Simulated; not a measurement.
# Si64Ni defect cell: levels of theory

The task, for Si64Ni defect cell: compare levels of theory; the runs are relaxing the atoms and single point.

Computed with an electronic-structure code (DFT PBE, scalar-relativistic, plane waves, PAW, and further levels as typed in the inputs, unless a step's input says otherwise).

### Step 1. The structure to begin with

The structure is cubic, space group P-43m (No. 215). The conventional cell has a = 10.862 Å, b = 10.862 Å, c = 10.862 Å, α = 90.00°, β = 90.00°, γ = 90.00°. Ni (site symmetry -43m) has 10 Si at 2.35 to 2.72 Å as nearest neighbours. Si (site symmetry 3m) has 1 Ni at 2.35 Å and 4 Si at 2.35 Å as nearest neighbours. Si (site symmetry 2mm) is surrounded by 4 Si at 2.35 Å and 1 Ni at 2.72 Å. Around Si (site symmetry m) lie 4 Si at 2.35 Å. Around Si (site symmetry 3m) lie 4 Si at 2.35 Å. Si (site symmetry 2) is surrounded by 4 Si at 2.35 Å. Only part of the 10 independent sites is listed.

Coordinates:

```cif
data_structure
_symmetry_space_group_name_H-M 'P 1'
_symmetry_Int_Tables_number 1
_cell_length_a 10.8620
_cell_length_b 10.8620
_cell_length_c 10.8620
_cell_angle_alpha 90.000
_cell_angle_beta 90.000
_cell_angle_gamma 90.000
_cell_volume 1281.53
loop_
_atom_site_label
_atom_site_type_symbol
_atom_site_fract_x
_atom_site_fract_y
_atom_site_fract_z
_atom_site_occupancy
Ni1 Ni 0.25000 0.25000 0.25000 1
Si1 Si 0.12500 0.12500 0.12500 1
Si2 Si 0.12500 0.37500 0.37500 1
Si3 Si 0.37500 0.12500 0.37500 1
Si4 Si 0.37500 0.37500 0.12500 1
Si5 Si 0.00000 0.25000 0.25000 1
Si6 Si 0.25000 0.00000 0.25000 1
Si7 Si 0.25000 0.25000 0.00000 1
Si8 Si 0.50000 0.25000 0.25000 1
Si9 Si 0.25000 0.50000 0.25000 1
Si10 Si 0.25000 0.25000 0.50000 1
Si11 Si 0.12500 0.12500 0.62500 1
Si12 Si 0.12500 0.62500 0.12500 1
Si13 Si 0.62500 0.12500 0.12500 1
Si14 Si 0.12500 0.37500 0.87500 1
Si15 Si 0.12500 0.87500 0.37500 1
Si16 Si 0.62500 0.37500 0.37500 1
Si17 Si 0.37500 0.12500 0.87500 1
Si18 Si 0.37500 0.62500 0.37500 1
Si19 Si 0.87500 0.12500 0.37500 1
Si20 Si 0.37500 0.37500 0.62500 1
Si21 Si 0.37500 0.87500 0.12500 1
Si22 Si 0.87500 0.37500 0.12500 1
Si23 Si 0.00000 0.00000 0.00000 1
Si24 Si 0.00000 0.00000 0.50000 1
Si25 Si 0.00000 0.50000 0.00000 1
Si26 Si 0.00000 0.50000 0.50000 1
Si27 Si 0.50000 0.00000 0.00000 1
Si28 Si 0.50000 0.00000 0.50000 1
Si29 Si 0.50000 0.50000 0.00000 1
Si30 Si 0.50000 0.50000 0.50000 1
Si31 Si 0.12500 0.62500 0.62500 1
Si32 Si 0.62500 0.12500 0.62500 1
Si33 Si 0.62500 0.62500 0.12500 1
Si34 Si 0.12500 0.87500 0.87500 1
Si35 Si 0.62500 0.37500 0.87500 1
Si36 Si 0.62500 0.87500 0.37500 1
Si37 Si 0.37500 0.62500 0.87500 1
Si38 Si 0.87500 0.12500 0.87500 1
Si39 Si 0.87500 0.62500 0.37500 1
Si40 Si 0.37500 0.87500 0.62500 1
Si41 Si 0.87500 0.37500 0.62500 1
Si42 Si 0.87500 0.87500 0.12500 1
Si43 Si 0.00000 0.25000 0.75000 1
Si44 Si 0.00000 0.75000 0.25000 1
Si45 Si 0.50000 0.25000 0.75000 1
Si46 Si 0.50000 0.75000 0.25000 1
Si47 Si 0.25000 0.00000 0.75000 1
Si48 Si 0.25000 0.50000 0.75000 1
Si49 Si 0.75000 0.00000 0.25000 1
Si50 Si 0.75000 0.50000 0.25000 1
Si51 Si 0.25000 0.75000 0.00000 1
Si52 Si 0.25000 0.75000 0.50000 1
Si53 Si 0.75000 0.25000 0.00000 1
Si54 Si 0.75000 0.25000 0.50000 1
Si55 Si 0.62500 0.62500 0.62500 1
Si56 Si 0.62500 0.87500 0.87500 1
Si57 Si 0.87500 0.62500 0.87500 1
Si58 Si 0.87500 0.87500 0.62500 1
Si59 Si 0.00000 0.75000 0.75000 1
Si60 Si 0.50000 0.75000 0.75000 1
Si61 Si 0.75000 0.00000 0.75000 1
Si62 Si 0.75000 0.50000 0.75000 1
Si63 Si 0.75000 0.75000 0.00000 1
Si64 Si 0.75000 0.75000 0.50000 1
```

### Step 2. Relaxing the atoms: Si64Ni defect cell, no spin

input.yaml

```yaml
crystal:
  lattice:
    - [10.862, 0.0, 0.0]
    - [0.0, 10.862, 0.0]
    - [0.0, 0.0, 10.862]
  atoms:
    - { symbol: Ni, position: [0.25, 0.25, 0.25] }
    - { symbol: Si, position: [0.125, 0.125, 0.125] }
    - { symbol: Si, position: [0.125, 0.375, 0.375] }
    - { symbol: Si, position: [0.375, 0.125, 0.375] }
    - { symbol: Si, position: [0.375, 0.375, 0.125] }
    - { symbol: Si, position: [0.0, 0.25, 0.25] }
    - { symbol: Si, position: [0.25, 0.0, 0.25] }
    - { symbol: Si, position: [0.25, 0.25, 0.0] }
    - { symbol: Si, position: [0.5, 0.25, 0.25] }
    - { symbol: Si, position: [0.25, 0.5, 0.25] }
    - { symbol: Si, position: [0.25, 0.25, 0.5] }
    - { symbol: Si, position: [0.125, 0.125, 0.625] }
    - { symbol: Si, position: [0.125, 0.625, 0.125] }
    - { symbol: Si, position: [0.625, 0.125, 0.125] }
    - { symbol: Si, position: [0.125, 0.375, 0.875] }
    - { symbol: Si, position: [0.125, 0.875, 0.375] }
    - { symbol: Si, position: [0.625, 0.375, 0.375] }
    - { symbol: Si, position: [0.375, 0.125, 0.875] }
    - { symbol: Si, position: [0.375, 0.625, 0.375] }
    - { symbol: Si, position: [0.875, 0.125, 0.375] }
    - { symbol: Si, position: [0.375, 0.375, 0.625] }
    - { symbol: Si, position: [0.375, 0.875, 0.125] }
    - { symbol: Si, position: [0.875, 0.375, 0.125] }
    - { symbol: Si, position: [0.0, 0.0, 0.0] }
    - { symbol: Si, position: [0.0, 0.0, 0.5] }
    - { symbol: Si, position: [0.0, 0.5, 0.0] }
    - { symbol: Si, position: [0.0, 0.5, 0.5] }
    - { symbol: Si, position: [0.5, 0.0, 0.0] }
    - { symbol: Si, position: [0.5, 0.0, 0.5] }
    - { symbol: Si, position: [0.5, 0.5, 0.0] }
    - { symbol: Si, position: [0.5, 0.5, 0.5] }
    - { symbol: Si, position: [0.125, 0.625, 0.625] }
    - { symbol: Si, position: [0.625, 0.125, 0.625] }
    - { symbol: Si, position: [0.625, 0.625, 0.125] }
    - { symbol: Si, position: [0.125, 0.875, 0.875] }
    - { symbol: Si, position: [0.625, 0.375, 0.875] }
    - { symbol: Si, position: [0.625, 0.875, 0.375] }
    - { symbol: Si, position: [0.375, 0.625, 0.875] }
    - { symbol: Si, position: [0.875, 0.125, 0.875] }
    - { symbol: Si, position: [0.875, 0.625, 0.375] }
    - { symbol: Si, position: [0.375, 0.875, 0.625] }
    - { symbol: Si, position: [0.875, 0.375, 0.625] }
    - { symbol: Si, position: [0.875, 0.875, 0.125] }
    - { symbol: Si, position: [0.0, 0.25, 0.75] }
    - { symbol: Si, position: [0.0, 0.75, 0.25] }
    - { symbol: Si, position: [0.5, 0.25, 0.75] }
    - { symbol: Si, position: [0.5, 0.75, 0.25] }
    - { symbol: Si, position: [0.25, 0.0, 0.75] }
    - { symbol: Si, position: [0.25, 0.5, 0.75] }
    - { symbol: Si, position: [0.75, 0.0, 0.25] }
    - { symbol: Si, position: [0.75, 0.5, 0.25] }
    - { symbol: Si, position: [0.25, 0.75, 0.0] }
    - { symbol: Si, position: [0.25, 0.75, 0.5] }
    - { symbol: Si, position: [0.75, 0.25, 0.0] }
    - { symbol: Si, position: [0.75, 0.25, 0.5] }
    - { symbol: Si, position: [0.625, 0.625, 0.625] }
    - { symbol: Si, position: [0.625, 0.875, 0.875] }
    - { symbol: Si, position: [0.875, 0.625, 0.875] }
    - { symbol: Si, position: [0.875, 0.875, 0.625] }
    - { symbol: Si, position: [0.0, 0.75, 0.75] }
    - { symbol: Si, position: [0.5, 0.75, 0.75] }
    - { symbol: Si, position: [0.75, 0.0, 0.75] }
    - { symbol: Si, position: [0.75, 0.5, 0.75] }
    - { symbol: Si, position: [0.75, 0.75, 0.0] }
    - { symbol: Si, position: [0.75, 0.75, 0.5] }
scf:
  occupations: { method: fixed }
output:
  forces: true
  stress: false
  eigenvalues: true
kpoints:
  mp_grid: { grid: [2, 2, 2], shift: [0.5, 0.5, 0.5] }
hamiltonian:
  xc: pbe
relax:
  f_tol: 0.01
  max_steps: 60
```

The run is started by

```bash
$ dft run input.yaml --threads 8 --pin off --max-ram 18432MiB --backend cpu --events-out ev --progress --plain --runs-dir out
```

Output, cut to the lines that bear on the results:

```text
Warning: RAYON_NUM_THREADS=8 ignored (pool sized by the plan → 8); use --threads N
[...]
Pseudopotentials: kind: paw
Pseudopotential: Ni, paw, valence charge 18, recommended cutoff 420 eV (normal), Ni.paw
Pseudopotential: Si, paw, valence charge 4, recommended cutoff 420 eV (normal), Si.paw
Functional definition: PBE
[...]
Crystal: 65 atoms, lattice volume = 1281.532 Å³
Basis set: ecut = 420 eV, 25173 PW (Γ), exchange–correlation on 150×150×150 points (8 copies of the dense FFT grid, shifted against one another)
Bands: 202, of which v1, the nominal top of the filled ones, is band 137 counted from 1 (136 counted from 0)
Symmetry: 24 space group operations
Space group: P-43m (ITA 215), of the structure as read, at distance tolerance 1.1e-4 Å
k-points: 1 of 8 (time reversal used)
[...]
SCF iter   1: F=—  HF=-46530.560294 eV  |F-HF|=—  |Δ(HF+E_count)|=         —  Δρ=5.09e-3  dr2=3.23e-1  ethr=1.77e-3  ⟨swp⟩=5.0  Hψ=740  notcnv=0  defer=62
[...]
relax step   1: F+E_penalty+E_count = -46530.54823628 eV  Δ(F+E_penalty+E_count) = +0.000e0 eV  max|allowed force component| = 3.372e-1 eV/Å  Δτ_max = 0.0000 Å  (9 SCF iters, dr2 threshold 2.50e-6 eV, accepted)
[...]
relax step   3: F+E_penalty+E_count = -46530.60507407 eV  Δ(F+E_penalty+E_count) = -8.634e-3 eV  max|allowed force component| = 5.883e-3 eV/Å  Δτ_max = 0.0194 Å  (7 SCF iters, dr2 threshold 1.07e-6 eV, accepted)
[...]
    - { symbol: Si, position: [0.8746357949786296, 0.3745486790056435, 0.6253642050213707] }
    - { symbol: Si, position: [0.8746357949786296, 0.8746357949786296, 0.12545132099435652] }
    - { symbol: Si, position: [0.00047334962807644033, 0.25, 0.75] }
    - { symbol: Si, position: [0.0004733496280764402, 0.75, 0.25] }
    - { symbol: Si, position: [0.4995266503719236, 0.25, 0.75] }
    - { symbol: Si, position: [0.4995266503719236, 0.75, 0.25] }
    - { symbol: Si, position: [0.25, 0.0004733496280764404, 0.75] }
    - { symbol: Si, position: [0.25, 0.4995266503719236, 0.75] }
    - { symbol: Si, position: [0.75, 0.0004733496280764402, 0.25] }
    - { symbol: Si, position: [0.75, 0.4995266503719236, 0.25] }
    - { symbol: Si, position: [0.25, 0.75, 0.0004733496280764402] }
    - { symbol: Si, position: [0.25, 0.75, 0.4995266503719236] }
    - { symbol: Si, position: [0.75, 0.25, 0.0004733496280764402] }
    - { symbol: Si, position: [0.75, 0.25, 0.4995266503719236] }
    - { symbol: Si, position: [0.6249969105542332, 0.6249969105542332, 0.6249969105542332] }
    - { symbol: Si, position: [0.6249969105542332, 0.8750030894457671, 0.8750030894457671] }
    - { symbol: Si, position: [0.8750030894457671, 0.6249969105542332, 0.8750030894457671] }
    - { symbol: Si, position: [0.8750030894457671, 0.8750030894457671, 0.6249969105542332] }
    - { symbol: Si, position: [-9.692845656262765e-5, 0.75, 0.75] }
    - { symbol: Si, position: [0.5000969284565626, 0.75, 0.75] }
    - { symbol: Si, position: [0.75, -9.692845656262763e-5, 0.75] }
    - { symbol: Si, position: [0.75, 0.5000969284565626, 0.75] }
    - { symbol: Si, position: [0.75, 0.75, -9.692845656262763e-5] }
    - { symbol: Si, position: [0.75, 0.75, 0.5000969284565626] }
```

Wall time 27 s (8 threads of Intel Xeon Platinum 8259CL at 2.50GHz (Skylake/Cascade Lake), shared host); peak memory 1.8 GiB.

Step by step:

| step | E - E(step 1) (eV/cell) | largest force component (eV/Å) |
| --- | --- | --- |
| 1 | 0.0000 | 0.3372 |
| 2 | -0.0482 | 0.1305 |
| 3 | -0.0568 | 0.0059 |
| 4 | -0.0568 | 0.0059 |

Step 1 is the start.

### Step 3. Relaxing the atoms: r2SCAN

It takes the final geometry of step 2: starting moments are set anew.

input.yaml

```yaml
crystal:
  lattice:
    - [10.862, 0.0, 0.0]
    - [0.0, 10.862, 0.0]
    - [0.0, 0.0, 10.862]
  atoms:
    - { symbol: Ni, position: [0.25, 0.25, 0.25] }
    - { symbol: Si, position: [0.1224260753, 0.1224260753, 0.1224260753] }
    - { symbol: Si, position: [0.1224260753, 0.3775739247, 0.3775739247] }
    - { symbol: Si, position: [0.3775739247, 0.1224260753, 0.3775739247] }
    - { symbol: Si, position: [0.3775739247, 0.3775739247, 0.1224260753] }
    - { symbol: Si, position: [0.000859136, 0.25, 0.25] }
    - { symbol: Si, position: [0.25, 0.000859136, 0.25] }
    - { symbol: Si, position: [0.25, 0.25, 0.000859136] }
    - { symbol: Si, position: [0.499140864, 0.25, 0.25] }
    - { symbol: Si, position: [0.25, 0.499140864, 0.25] }
    - { symbol: Si, position: [0.25, 0.25, 0.499140864] }
    - { symbol: Si, position: [0.125062876, 0.125062876, 0.6243103553] }
    - { symbol: Si, position: [0.125062876, 0.6243103553, 0.125062876] }
    - { symbol: Si, position: [0.6243103553, 0.125062876, 0.125062876] }
    - { symbol: Si, position: [0.125062876, 0.374937124, 0.8756896447] }
    - { symbol: Si, position: [0.125062876, 0.8756896447, 0.374937124] }
    - { symbol: Si, position: [0.6243103553, 0.374937124, 0.374937124] }
    - { symbol: Si, position: [0.374937124, 0.125062876, 0.8756896447] }
    - { symbol: Si, position: [0.374937124, 0.6243103553, 0.374937124] }
    - { symbol: Si, position: [0.8756896447, 0.125062876, 0.374937124] }
    - { symbol: Si, position: [0.374937124, 0.374937124, 0.6243103553] }
    - { symbol: Si, position: [0.374937124, 0.8756896447, 0.125062876] }
    - { symbol: Si, position: [0.8756896447, 0.374937124, 0.125062876] }
    - { symbol: Si, position: [-0.0017821332, -0.0017821332, -0.0017821332] }
    - { symbol: Si, position: [-6.88644e-05, -6.88644e-05, 0.5000688644] }
    - { symbol: Si, position: [-6.88644e-05, 0.5000688644, -6.88644e-05] }
    - { symbol: Si, position: [-0.0017821332, 0.5017821332, 0.5017821332] }
    - { symbol: Si, position: [0.5000688644, -6.88644e-05, -6.88644e-05] }
    - { symbol: Si, position: [0.5017821332, -0.0017821332, 0.5017821332] }
    - { symbol: Si, position: [0.5017821332, 0.5017821332, -0.0017821332] }
    - { symbol: Si, position: [0.5000688644, 0.5000688644, 0.5000688644] }
    - { symbol: Si, position: [0.125451321, 0.625364205, 0.625364205] }
    - { symbol: Si, position: [0.625364205, 0.125451321, 0.625364205] }
    - { symbol: Si, position: [0.625364205, 0.625364205, 0.125451321] }
    - { symbol: Si, position: [0.125451321, 0.874635795, 0.874635795] }
    - { symbol: Si, position: [0.625364205, 0.374548679, 0.874635795] }
    - { symbol: Si, position: [0.625364205, 0.874635795, 0.374548679] }
    - { symbol: Si, position: [0.374548679, 0.625364205, 0.874635795] }
    - { symbol: Si, position: [0.874635795, 0.125451321, 0.874635795] }
    - { symbol: Si, position: [0.874635795, 0.625364205, 0.374548679] }
    - { symbol: Si, position: [0.374548679, 0.874635795, 0.625364205] }
    - { symbol: Si, position: [0.874635795, 0.374548679, 0.625364205] }
    - { symbol: Si, position: [0.874635795, 0.874635795, 0.125451321] }
    - { symbol: Si, position: [0.0004733496, 0.25, 0.75] }
    - { symbol: Si, position: [0.0004733496, 0.75, 0.25] }
    - { symbol: Si, position: [0.4995266504, 0.25, 0.75] }
    - { symbol: Si, position: [0.4995266504, 0.75, 0.25] }
    - { symbol: Si, position: [0.25, 0.0004733496, 0.75] }
    - { symbol: Si, position: [0.25, 0.4995266504, 0.75] }
    - { symbol: Si, position: [0.75, 0.0004733496, 0.25] }
    - { symbol: Si, position: [0.75, 0.4995266504, 0.25] }
    - { symbol: Si, position: [0.25, 0.75, 0.0004733496] }
    - { symbol: Si, position: [0.25, 0.75, 0.4995266504] }
    - { symbol: Si, position: [0.75, 0.25, 0.0004733496] }
    - { symbol: Si, position: [0.75, 0.25, 0.4995266504] }
    - { symbol: Si, position: [0.6249969106, 0.6249969106, 0.6249969106] }
    - { symbol: Si, position: [0.6249969106, 0.8750030894, 0.8750030894] }
    - { symbol: Si, position: [0.8750030894, 0.6249969106, 0.8750030894] }
    - { symbol: Si, position: [0.8750030894, 0.8750030894, 0.6249969106] }
    - { symbol: Si, position: [-9.69285e-05, 0.75, 0.75] }
    - { symbol: Si, position: [0.5000969285, 0.75, 0.75] }
    - { symbol: Si, position: [0.75, -9.69285e-05, 0.75] }
    - { symbol: Si, position: [0.75, 0.5000969285, 0.75] }
    - { symbol: Si, position: [0.75, 0.75, -9.69285e-05] }
    - { symbol: Si, position: [0.75, 0.75, 0.5000969285] }
scf:
  occupations: { method: fixed }
output:
  forces: true
  stress: false
  eigenvalues: true
kpoints:
  mp_grid: { grid: [2, 2, 2], shift: [0.5, 0.5, 0.5] }
hamiltonian:
  xc: r2scan
relax:
  f_tol: 0.01
  max_steps: 60
```

The run is started by

```bash
$ dft run input.yaml --threads 8 --pin off --max-ram 18432MiB --backend cpu --events-out ev --progress --plain --runs-dir out
```

Output, cut to the lines that bear on the results:

```text
Warning: RAYON_NUM_THREADS=8 ignored (pool sized by the plan → 8); use --threads N
[...]
[... 1 set-up line as earlier in the session ...]
Pseudopotential: Ni, paw, valence charge 18, recommended cutoff 500 eV (meta_gga), Ni.paw
Pseudopotential: Si, paw, valence charge 4, recommended cutoff 500 eV (meta_gga), Si.paw
Functional definition: r2SCAN
[...]
Crystal: 65 atoms, lattice volume = 1281.532 Å³
Basis set: ecut = 500 eV, 32531 PW (Γ), exchange–correlation on 320×320×320 points (64 copies of the dense FFT grid, shifted against one another)
Bands: 202, of which v1, the nominal top of the filled ones, is band 137 counted from 1 (136 counted from 0)
[... 2 set-up lines as earlier in the session ...]
k-points: 1 of 8 (time reversal used)
[...]
    - { symbol: Si, position: [0.75, 0.49959046914378547, 0.25] }
    - { symbol: Si, position: [0.25, 0.75, 0.0004095308562145681] }
    - { symbol: Si, position: [0.25, 0.75, 0.49959046914378547] }
    - { symbol: Si, position: [0.75, 0.25, 0.0004095308562145682] }
    - { symbol: Si, position: [0.75, 0.25, 0.49959046914378547] }
    - { symbol: Si, position: [0.6250363887960406, 0.6250363887960406, 0.6250363887960406] }
    - { symbol: Si, position: [0.6250363887960406, 0.8749636112039596, 0.8749636112039596] }
    - { symbol: Si, position: [0.8749636112039596, 0.6250363887960406, 0.8749636112039596] }
    - { symbol: Si, position: [0.8749636112039596, 0.8749636112039596, 0.6250363887960406] }
    - { symbol: Si, position: [-9.035889525460997e-5, 0.75, 0.75] }
    - { symbol: Si, position: [0.5000903588952547, 0.75, 0.75] }
    - { symbol: Si, position: [0.75, -9.035889525460997e-5, 0.75] }
    - { symbol: Si, position: [0.75, 0.5000903588952547, 0.75] }
    - { symbol: Si, position: [0.75, 0.75, -9.035889525460997e-5] }
    - { symbol: Si, position: [0.75, 0.75, 0.5000903588952547] }
```

It took 48 s on 8 threads of Intel Xeon Platinum 8259CL at 2.50GHz (Skylake/Cascade Lake), shared host; peak memory 3.6 GiB.

The steps of the relaxation:

| step | E - E(step 1) (eV/cell) | largest force component (eV/Å) |
| --- | --- | --- |
| 1 | 0.0000 | 0.0775 |
| 2 | -0.0030 | 0.0268 |
| 3 | -0.0033 | 0.0013 |

Step 1 is the start.

### Step 4. Single point: HSE06, mesh 1×1×1

It takes the final geometry of step 2: starting moments are set anew.

input.yaml: that of step 3 with these lines changed.

```diff
@@ -78,7 +78,4 @@
 kpoints:
-  mp_grid: { grid: [2, 2, 2], shift: [0.5, 0.5, 0.5] }
+  mp_grid: { grid: [1, 1, 1] }
 hamiltonian:
-  xc: r2scan
-relax:
-  f_tol: 0.01
-  max_steps: 60
+  xc: hse06
```

The run is started by

```bash
$ dft run input.yaml --threads 8 --pin off --max-ram 18432MiB --backend cpu --events-out ev --progress --plain --runs-dir out
```

Output, cut to the lines that bear on the results:

```text
Warning: RAYON_NUM_THREADS=8 ignored (pool sized by the plan → 8); use --threads N
[...]
[... 3 set-up lines as earlier in the session ...]
Functional definition: HSE06
[...]
davidson cushion auto → on  (no smearing: the cushion is to keep the highest requested band from converging to the state above it; pin scf.eigensolver.cushion to override)
Crystal: 65 atoms, lattice volume = 1281.532 Å³
Basis set: ecut = 420 eV, 25173 PW (Γ), exchange–correlation on 150×150×150 points (8 copies of the dense FFT grid, shifted against one another)
Bands: 202, of which v1, the nominal top of the filled ones, is band 137 counted from 1 (136 counted from 0)
[... 2 set-up lines as earlier in the session ...]
[...]
hybrid SCF converged: 2 outer / 21 inner (+9 warm-up), last move |dexx| = 9.80e-6 eV, tail = 1.76e-7 eV
Stability not checked: this state was not tested for a lower state beside it, because the functional holds exact exchange (a hybrid, or Hartree-Fock), whose exchange loop this test does not read (fock_operator; see scf.lower_state_search)
Free energy (F): -46553.618248 eV
Frozen-core exchange: fock
[...]
E sigma→0 (E₀):  -46553.618248 eV
Fermi energy:    6.111396 eV
[...]
--- Forces (eV/Å), atoms counted from 1 ---
  atom   1  Ni     0.00000000    -0.00000000    -0.00000000
  atom   2  Si     0.02988693     0.02988693     0.02988693
  atom   3  Si     0.02988693    -0.02988693    -0.02988693
  atom   4  Si    -0.02988693     0.02988693    -0.02988693
  atom   5  Si    -0.02988693    -0.02988693     0.02988693
  atom   6  Si    -0.10846782    -0.00000000     0.00000000
  atom   7  Si     0.00000000    -0.10846782    -0.00000000
  atom   8  Si     0.00000000     0.00000000    -0.10846782
[...]
--- Band table (eV) ---
[...]
```

Run time: 71 s. Hardware: 8 threads of Intel Xeon Platinum 8259CL at 2.50GHz (Skylake/Cascade Lake), shared host; peak memory 3.2 GiB.

### Step 5. Single point: PBE

It takes the final geometry of step 2: starting moments are set anew.

input.yaml: that of step 4 with these lines changed.

```diff
@@ -80,2 +80,2 @@
 hamiltonian:
-  xc: hse06
+  xc: pbe
```

The run is started by

```bash
$ dft run input.yaml --threads 8 --pin off --max-ram 18432MiB --backend cpu --events-out ev --progress --plain --runs-dir out
```

Output, cut to the lines that bear on the results:

```text
Warning: RAYON_NUM_THREADS=8 ignored (pool sized by the plan → 8); use --threads N
[...]
[... 4 set-up lines as earlier in the session ...]
[...]
Crystal: 65 atoms, lattice volume = 1281.532 Å³
Basis set: ecut = 420 eV, 25173 PW (Γ), exchange–correlation on 150×150×150 points (8 copies of the dense FFT grid, shifted against one another)
Bands: 202, of which v1, the nominal top of the filled ones, is band 137 counted from 1 (136 counted from 0)
[... 2 set-up lines as earlier in the session ...]
k-points: 1
[...]
SCF iter   1: F=—  HF=-46523.932064 eV  |F-HF|=—  |Δ(HF+E_count)|=         —  Δρ=2.98e-3  dr2=1.42e-1  ethr=1.77e-3  ⟨swp⟩=5.0  Hψ=744  notcnv=0  defer=59
[...]
SCF iter  10: F=-46523.900312 eV  HF=-46523.900312 eV  |F-HF|=3.09e-8  |Δ(HF+E_count)|=   3.22e-9  Δρ=1.37e-6  dr2=3.76e-8  ethr=3.65e-11  ⟨swp⟩=13.0  Hψ=695  notcnv=0
[...]
SCF converged after 10 iterations
Free energy (F): -46523.900312 eV
[...]
E sigma→0 (E₀):  -46523.900312 eV
Fermi energy:    6.482111 eV
[...]
--- Forces (eV/Å), atoms counted from 1 ---
  atom   1  Ni    -0.00000000    -0.00000000    -0.00000000
  atom   2  Si    -0.06342688    -0.06342688    -0.06342688
  atom   3  Si    -0.06342688     0.06342688     0.06342688
  atom   4  Si     0.06342688    -0.06342688     0.06342688
  atom   5  Si     0.06342688     0.06342688    -0.06342688
  atom   6  Si    -0.09691852    -0.00000000     0.00000000
  atom   7  Si     0.00000000    -0.09691852    -0.00000000
  atom   8  Si     0.00000000    -0.00000000    -0.09691852
[...]
--- Band table (eV) ---
[...]
```

It took 3.5 s on 8 threads of Intel Xeon Platinum 8259CL at 2.50GHz (Skylake/Cascade Lake), shared host; peak memory 1.3 GiB.

(Continued in part 2 of 2.)
